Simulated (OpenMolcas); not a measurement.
**Ni²⁺ among point charges: CASSCF and CASPT2 levels and susceptibility**

How does a field of 5 point charges split the states of Ni²⁺, and what χT follows?

Program: OpenMolcas 26.06. Level of theory: state-averaged CASSCF and CASPT2, spin-orbit coupling by RASSI with atomic mean-field integrals. These are calculated values, not measurements, unless marked.

## 1. What is computed

| Quantity | Value |
| --- | --- |
| Species | Ni²⁺ (nickel, Z = 28, 26 electrons) |
| Basis | ANO-RCC-VDZP [5s4p2d1f], 34 functions |
| Scalar Hamiltonian | DKH2, point nucleus |
| Inactive shells | 1s 2s 2p 3s 3p |
| Active space | 8 electrons in 5 orbitals (3d) |
| Some configurations of this space | 3d⁸ |
| Orbitals | optimised for each spin and parity, averaged over all roots |

The outer shells:

3d8
```
3d [↑↓][↑↓][↑↓][↑ ][↑ ]
```

The ion sits among 5 point charges of -1.5 e arranged as a square pyramid (C4v), 1.7 Å from the ion, with the axial distance 2.074 Å.

The work runs as a chain of OpenMolcas steps in one folder; each step below is one input file. Labels, J, g values, rates, χT and fits are worked out afterwards by a script from the matrices that RASSI stores.

## 2. GATEWAY and SEWARD: basis and integrals

Input file a.inp:

```
&GATEWAY
Coord
1

Ni 0.0 0.0 0.0
Basis=ANO-RCC-VDZP
Group=NoSym
NoMove
AngMom=0.0 0.0 0.0
AMFI
XField
5 Angstrom 0
1.700000 0.000000 0.000000 -1.500000
0.000000 1.700000 0.000000 -1.500000
-1.700000 0.000000 0.000000 -1.500000
0.000000 -1.700000 0.000000 -1.500000
0.000000 0.000000 2.074000 -1.500000
&SEWARD
```

On the command line:

```bash
$ OMP_NUM_THREADS=1 MOLCAS_MEM=1689 MOLCAS_PROJECT=a pymolcas a.inp > a.log
```

Output:

```text
Basis set label: NI.ANO-RCC...5S4P2D1F.

      Electronic valence basis set:
      ------------------
      Associated Effective Charge  28.000000 au
      Associated Actual Charge     28.000000 au
      Nuclear Model: Point charge

      Shell  nPrim  nBasis  Cartesian Spherical Contaminant
         s      21       5        X
         p      15       4        X
         d      10       2                 X
         f       6       1                 X
                  Relativistic Douglas-Kroll-Hess integrals:
                    - DKH order of Hamiltonian: 2
                    - DKH order of Properties : 0
                  Atomic mean-field integrals
```

## 3. Reference wave functions, triplets, 10 roots

Input file a.inp:

```
&RASSCF
FileOrb=start.orb
Symmetry=1
Spin=3
nActEl=8 0 0
Inactive=9
Ras2=5
CIRoot=10 10 1
SDav=10
CIMx=300
Iter=120 100
PrWF=0.3
OrbListing=Nothing
MaxOrb=0
>>> COPY $Project.JobIph JOB001
```

On the command line:

```bash
$ OMP_NUM_THREADS=1 MOLCAS_MEM=1689 MOLCAS_PROJECT=a pymolcas a.inp > a.log
```

start.orb holds the contracted functions of the basis, ordered by shell, or the orbitals of the step before.

Output, shortened:

```text
[...]
      Number of active orbitals                  5
[...]
      Spin quantum number                      1.0
[...]
      Active orbitals                            5
[...]
      Number of CSFs                            10
      Number of root(s) required                10
[...]
      Convergence after 16 iterations
[...]
      Natural orbitals and occupation numbers for root  1
      sym 1:   1.878620   1.121380   2.000000   1.878620   1.121380
      Natural orbitals and occupation numbers for root  2
      sym 1:   2.000000   1.878620   1.878620   1.121380   1.121380
      Natural orbitals and occupation numbers for root  3
      sym 1:   1.222443   1.222443   2.000000   1.777557   1.777557
::    RASSCF root number  1 Total energy:  -1522.75883951
::    RASSCF root number  2 Total energy:  -1522.75883951
::    RASSCF root number  3 Total energy:  -1522.75006040
[...]
::    RASSCF root number  7 Total energy:  -1522.72143157
::    RASSCF root number  8 Total energy:  -1522.66448259
::    RASSCF root number  9 Total energy:  -1522.61675327
::    RASSCF root number 10 Total energy:  -1522.61675327
```

## 4. Reference wave functions, singlets, 15 roots

Input file a.inp:

```
&RASSCF
FileOrb=start.orb
Symmetry=1
Spin=1
nActEl=8 0 0
Inactive=9
Ras2=5
CIRoot=15 15 1
SDav=15
CIMx=300
Iter=120 100
PrWF=0.3
OrbListing=Nothing
MaxOrb=0
>>> COPY $Project.JobIph JOB002
```

Output, shortened:

```text
[...]
      Number of active orbitals                  5
[...]
      Spin quantum number                      0.0
[...]
      Active orbitals                            5
[...]
      Number of CSFs                            15
      Number of root(s) required                15
[...]
      Convergence after 11 iterations
[...]
      Natural orbitals and occupation numbers for root  1
      sym 1:   1.999014   1.930253   1.926131   1.930253   0.214350
      Natural orbitals and occupation numbers for root  2
      sym 1:   1.000000   2.000000   2.000000   2.000000   1.000000
      Natural orbitals and occupation numbers for root  3
      sym 1:   2.000000   1.244723   1.755277   1.755277   1.244723
::    RASSCF root number  1 Total energy:  -1522.70953636
::    RASSCF root number  2 Total energy:  -1522.68605828
::    RASSCF root number  3 Total energy:  -1522.67869932
[...]
::    RASSCF root number 12 Total energy:  -1522.58167491
::    RASSCF root number 13 Total energy:  -1522.58167490
::    RASSCF root number 14 Total energy:  -1522.57267551
::    RASSCF root number 15 Total energy:  -1522.44831779
```

## 5. RASSI: spin-orbit coupling between the states

Input file a.inp:

```
&RASSI
NrOfJobIphs=2 10 15
1 2 3 4 5 6 7 8 9 10
1 2 3 4 5 6 7 8 9 10 11 12 13 14 15
IphNames
JOB001
JOB002
EJob
SpinOrbit
DIPRint=1.0
SOCoupling=1000.0
Subsets=2
Property=9
'ANGMOM' 1 'ANGMOM' 2 'ANGMOM' 3 'MLTPL  1' 1 'MLTPL  1' 2 'MLTPL  1' 3
'AMFI' 1 'AMFI' 2 'AMFI' 3
SOProperty=3
'ANGMOM' 1 'ANGMOM' 2 'ANGMOM' 3
```

On the command line:

```bash
$ OMP_NUM_THREADS=1 MOLCAS_MEM=1689 MOLCAS_PROJECT=a pymolcas a.inp > a.log
```

Output:

```text
SPIN-FREE ENERGIES:
  (Shifted by EMIN (a.u.) =      -1522.7588395135)

 SF State       Relative EMIN(au)   Rel lowest level(eV)    D:o, cm**(-1)      L_eff

     1             0.0000000000        0.0000000000              0.0000         2.9
     2             0.0000000000        0.0000000000              0.0000         2.9
     3             0.0087791183        0.2388919793           1926.7938         2.5
     4             0.0092157202        0.2507725224           2022.6168         2.9
     5             0.0307436149        0.8365763808           6747.4436         2.9
     6             0.0307436149        0.8365763808           6747.4436         2.9
     7             0.0374079465        1.0179220807           8210.0953         2.9
    11             0.0493031583        1.3416072849          10820.7925         3.0
    12             0.0727812299        1.9804781579          15973.6336         4.0
    13             0.0801401932        2.1807257516          17588.7394         2.3
    14             0.0801401943        2.1807257821          17588.7396         2.3
    15             0.0890980298        2.4244809017          19554.7572         2.4
    16             0.0904382223        2.4609493988          19848.8955         3.3
     8             0.0943569245        2.5675827182          20708.9512         1.8
    17             0.1114551814        3.0328499913          24461.5849         2.2
    18             0.1246357743        3.3915121933          27354.3906         3.9
    19             0.1246357749        3.3915122117          27354.3908         3.9
    10             0.1420862457        3.8663637108          31184.3264         1.2
     9             0.1420862457        3.8663637108          31184.3264         1.2
    20             0.1587334807        4.3193580534          34837.9722         3.7
    21             0.1618139955        4.4031831307          35514.0670         3.8
    22             0.1771646068        4.8208945457          38883.1368         3.8
    23             0.1771646088        4.8208945994          38883.1372         3.8
    24             0.1861640050        5.0657806451          40858.2764         3.8
    25             0.3105217213        8.4497264953          68151.6403         0.2
     Dipole printing threshold changed to   1.00000000E+00

++ Dipole transition strengths (spin-free states):
   -----------------------------------------------
     for osc. strength at least  1.00000000E+00

  ( Max oscillator strength is only    5.5354592178723869E-005 )
--
Eigenvalues of complex Hamiltonian:
   -----------------------------------
  (Shifted by EMIN (a.u.) =      -1522.7588395135)

 SO State       Relative EMIN(au)   Rel lowest level(eV)    D:o, cm**(-1)     J-value

     1            -0.0041129990        0.0000000000              0.0000         1.9
     2            -0.0038377941        0.0074887056             60.4005         1.7
     3            -0.0010203678        0.0841547812            678.7541         2.5
     4            -0.0010203678        0.0841547812            678.7541         2.5
     5             0.0013270916        0.1480324044           1193.9619         2.8
     6             0.0031244475        0.1969409516           1588.4359         1.9
     7             0.0076480350        0.3200340365           2581.2486         2.9
     8             0.0084859763        0.3428355823           2765.1555         2.7
     9             0.0084859763        0.3428355822           2765.1555         2.7
    10             0.0095203518        0.3709823725           2992.1746         2.1
    11             0.0095203518        0.3709823724           2992.1746         2.1
    12             0.0108478294        0.4071048788           3283.5223         1.8
    13             0.0286059357        0.8903275690           7180.9761         3.2
    14             0.0298344912        0.9237582681           7450.6129         3.0
    15             0.0298344912        0.9237582679           7450.6129         3.0
    16             0.0306101712        0.9448655946           7620.8550         2.5
    17             0.0313167187        0.9640917332           7775.9242         2.7
    18             0.0316727122        0.9737788097           7854.0558         2.4
    19             0.0386371839        1.1632917388           9382.5806         2.1
    20             0.0386371839        1.1632917387           9382.5806         2.1
    21             0.0390995597        1.1758736251           9484.0604         1.9
    22             0.0499854669        1.4720942491          11873.2408         1.8
    23             0.0729294306        2.0964313088          16908.8588         1.6
    24             0.0797915699        2.2831596307          18414.9243         2.0
    25             0.0797915709        2.2831596594          18414.9245         2.0
    26             0.0891704210        2.5383711703          20473.3442         1.6
    27             0.0904486313        2.5731530461          20753.8790         1.8
    28             0.0945628717        2.6851072292          21656.8503         2.2
    29             0.0950495899        2.6983515054          21763.6726         2.0
    30             0.0950495899        2.6983515072          21763.6726         2.0
    31             0.1110558459        3.1339039209          25276.6398         1.3
    32             0.1247589468        3.5067842933          28284.1228         2.7
    33             0.1247589475        3.5067843117          28284.1229         2.7
    34             0.1405498011        3.9364753268          31749.8147         1.3
    35             0.1410061591        3.9488934611          31849.9737         1.3
    36             0.1421966295        3.9812878108          32111.2518         1.5
    37             0.1421966295        3.9812878109          32111.2518         1.5
    38             0.1435566310        4.0182953365          32409.7376         1.1
    39             0.1436549621        4.0209710645          32431.3188         1.2
    40             0.1590669256        4.4403519562          35813.8538         3.1
    41             0.1620154337        4.5205849477          36460.9765         3.3
Weights of the five most important spin-orbit-free states for each spin-orbit state.

 SO State  Total energy (au)           Spin-free states, spin, and weights
 -------------------------------------------------------------------------------------------------------
    1        -0.004113       2 1.0  0.4887    1 1.0  0.4887    3 1.0  0.0173    5 1.0  0.0016    6 1.0  0.0016
    2        -0.003838       1 1.0  0.4964    2 1.0  0.4964    6 1.0  0.0029    5 1.0  0.0029   12 0.0  0.0015
    3        -0.001020       2 1.0  0.4621    1 1.0  0.4470    4 1.0  0.0661    3 1.0  0.0223    7 1.0  0.0014
    4        -0.001020       1 1.0  0.4621    2 1.0  0.4470    4 1.0  0.0661    3 1.0  0.0223    7 1.0  0.0014
    5         0.001327       2 1.0  0.3972    1 1.0  0.3972    4 1.0  0.1937    6 1.0  0.0057    5 1.0  0.0057
    6         0.003124       2 1.0  0.4949    1 1.0  0.4949    5 1.0  0.0042    6 1.0  0.0042   15 0.0  0.0016
    7         0.007648       3 1.0  0.9430    5 1.0  0.0157    6 1.0  0.0157   11 0.0  0.0110    2 1.0  0.0067
    8         0.008486       3 1.0  0.8797    4 1.0  0.0999    6 1.0  0.0119    1 1.0  0.0028    7 1.0  0.0023
    9         0.008486       3 1.0  0.8797    4 1.0  0.0999    5 1.0  0.0119    2 1.0  0.0028    7 1.0  0.0023
   10         0.009520       4 1.0  0.8198    3 1.0  0.0791    2 1.0  0.0490    1 1.0  0.0371    7 1.0  0.0083
   11         0.009520       4 1.0  0.8198    3 1.0  0.0791    1 1.0  0.0490    2 1.0  0.0371    7 1.0  0.0083
   12         0.010848       4 1.0  0.8001    1 1.0  0.0988    2 1.0  0.0988   17 0.0  0.0015    6 1.0  0.0004
```

Time for these steps: 4 s (1 thread of AMD EPYC 9R45 (Zen 5), shared host).

Spin-free states:

```tsv
state	degeneracy	E (cm-1)	free-ion L (%)
triplet	2	0	F (98)
triplet	1	1927	F (68)
triplet	1	2023	F (100)
triplet	2	6747	F (94)
triplet	1	8210	F (100)
singlet	1	10821	D (51)
singlet	1	15974	G (100)
singlet	2	17589	D (86)
singlet	1	19555	D (84)
singlet	1	19849	G (60)
triplet	1	20709	P (68)
singlet	1	24462	D (93)
singlet	2	27354	G (92)
triplet	2	31184	P (92)
singlet	1	34838	G (84)
singlet	1	35514	G (93)
singlet	2	38883	G (94)
singlet	1	40858	G (95)
singlet	1	68152	S (95)
```

With spin-orbit coupling:

```
E (cm-1)  Degeneracy  2S+1               g
     0.0           1     3                
    60.4           1     3                
   678.8           2     3  0.00 0.00 4.13
    1194           1     3                
    1588           1     3                
    2581           1     3                
    2765           2     3  0.00 0.00 2.93
    2992           2     3  0.00 0.00 4.17
    3284           1     3                
    7181           1     3                
    7451           2     3  0.00 0.00 0.04
    7621           1     3                
    7776           1     3                
    7854           1     3                
    9383           2     3  0.00 0.00 2.66
    9484           1     3                
   11873           1     1                
   16909           1     1                
   18415           2     1  0.00 0.00 1.52
   20473           1     1                
   20754           1     1                
   21657           1     3                
   21764           2     3  0.00 0.00 3.82
   25277           1     1
```

Principal g values are given for doublets only; a zero marks a field direction without first-order Zeeman splitting.

Powder χT (cm³ K/mol): 0.11 at 2 K, 0.28 at 5 K, 0.57 at 10 K, 1.11 at 20 K, 2.02 at 50 K, 2.43 at 100 K, 2.60 at 150 K, 2.70 at 200 K, 2.77 at 250 K, 2.83 at 300 K.

## 6. CASPT2: IPEA 0.25, imaginary shift 0.1 (closed shells correlated: 3s 3p)

Input file a.inp:

```
>>> COPY JOB001 $Project.JobIph
&CASPT2
Multistate=10 1 2 3 4 5 6 7 8 9 10
NoMult
Frozen=5
IPEA=0.25
Imaginary=0.1
MaxIter=60
WThr=0.0 0.3 0.05
PrWF=0.5
NoMix
>>> COPY JOB002 $Project.JobIph
&CASPT2
Multistate=15 1 2 3 4 5 6 7 8 9 10 11 12 13 14 15
NoMult
Frozen=5
IPEA=0.25
Imaginary=0.1
MaxIter=60
WThr=0.0 0.3 0.05
PrWF=0.5
NoMix
```

On the command line:

```bash
$ OMP_NUM_THREADS=1 MOLCAS_MEM=1689 MOLCAS_PROJECT=a pymolcas a.inp > a.log
```

Output, shortened:

```text
[...]
      Active orbitals                            5
[...]
      E2 (Variational):          -0.4917194686
      Total energy:           -1523.2505589821
[...]
::    CASPT2 Root  1     Total energy:  -1523.25055898
::    CASPT2 Root  2     Total energy:  -1523.25055898
[...]
::    CASPT2 Root 12     Total energy:  -1523.06302904
::    CASPT2 Root 13     Total energy:  -1523.06302903
::    CASPT2 Root 14     Total energy:  -1523.05714364
::    CASPT2 Root 15     Total energy:  -1522.97649934
```

This run took 1.6 s in all on 1 thread of AMD EPYC 9R45 (Zen 5), shared host.

SS-CASPT2: lowest energy less the reference's lowest, -0.4917 hartree; reference weights 0.907 to 0.930.

Spin-free states:

```tsv
state	degeneracy	E (cm-1)	free-ion L (%)
triplet	2	0	F (98)
triplet	1	453	F (68)
triplet	1	5751	F (100)
triplet	2	8147	F (94)
singlet	1	8934	D (51)
triplet	1	12849	F (100)
singlet	1	13835	G (100)
singlet	2	14389	D (86)
singlet	1	19935	G (60)
triplet	1	19982	P (68)
singlet	1	20219	D (84)
singlet	1	25208	D (93)
singlet	2	25539	G (92)
triplet	2	32796	P (92)
singlet	1	33968	G (84)
singlet	1	34391	G (93)
singlet	2	41158	G (94)
singlet	1	42450	G (95)
singlet	1	60149	S (95)
```

With spin-orbit coupling:

| E (cm-1) | Degeneracy | 2S+1 | g |
| --- | --- | --- | --- |
| 0 | 1 | 3 |  |
| 120 | 1 | 3 |  |
| 720 | 2 | 3 | 0.00 0.00 2.46 |
| 1270 | 1 | 3 |  |
| 1510 | 2 | 3 | 0.00 0.00 2.03 |
| 1530 | 1 | 3 |  |
| 1650 | 1 | 3 |  |
| 6640 | 2 | 3 | 0.00 0.00 4.72 |
| 6760 | 1 | 3 |  |
| 8880 | 1 | 3 |  |
| 8980 | 2 | 3 | 0.00 0.00 0.35 |
| 9090 | 1 | 3 |  |
| 9140 | 1 | 3 |  |
| 9220 | 1 | 3 |  |
| 10160 | 1 | 1 |  |
| 13810 | 2 | 3 | 0.00 0.00 2.92 |
| 13900 | 1 | 3 |  |
| 14830 | 1 | 1 |  |
| 15510 | 2 | 1 | 0.00 0.00 1.16 |
| 20730 | 1 | 3 |  |
| 21020 | 2 | 3 | 0.00 0.00 3.92 |
| 21160 | 1 | 1 |  |
| 21220 | 1 | 1 |  |
| 26100 | 1 | 1 |  |

Powder χT (cm³ K/mol): 0.06 at 2 K, 0.14 at 5 K, 0.28 at 10 K, 0.56 at 20 K, 1.31 at 50 K, 1.99 at 100 K, 2.28 at 150 K, 2.44 at 200 K, 2.55 at 250 K, 2.61 at 300 K.

## 7. The methods side by side

A. CASSCF
B. SS-CASPT2, IPEA 0.25, imaginary shift 0.1 (closed shells correlated: 3s 3p)

```tsv
method	ground state	first state of that spin (cm-1)	first gap with spin-orbit (cm-1)	χT at 300 K
A	triplet	triplet 1927	60.4	2.83
B	triplet	triplet 453.3	117.9	2.61
```

## 8. Summary of results

```
                                            quantity                                                                        value
                                              method  SS-CASPT2, IPEA 0.25, imaginary shift 0.1 (closed shells correlated: 3s 3p)
                              spin-free ground state                                          triplet, 2-fold in its orbital part
first state of the same spin within the active space                                                          triplet at 453 cm⁻¹
                                        lowest level                                                                       1-fold
                                          next level                                                                   117.9 cm⁻¹
                                         χT at 300 K                                                               2.61 cm³ K/mol
                           effective moment at 300 K                                                                      4.57 μB
```

Cost by method:

```tsv
method	time of its own steps	time with the reference
A. CASSCF	4 s	4 s
B. SS-CASPT2, IPEA 0.25, imaginary shift 0.1, +3s 3p	1.6 s	5.7 s
```

Times are of one thread on a shared host.

**Reading.** The spin-free ground state (triplet) comes to 98 % from free-ion F terms and keeps the highest spin of the shell. χT at 300 K is 2.61, against 1.00 cm³ K/mol for the spin alone, so orbital moment adds to it. The field of point charges can differ much from that of real complexes. This is an electrostatic model: the charges have no orbitals.
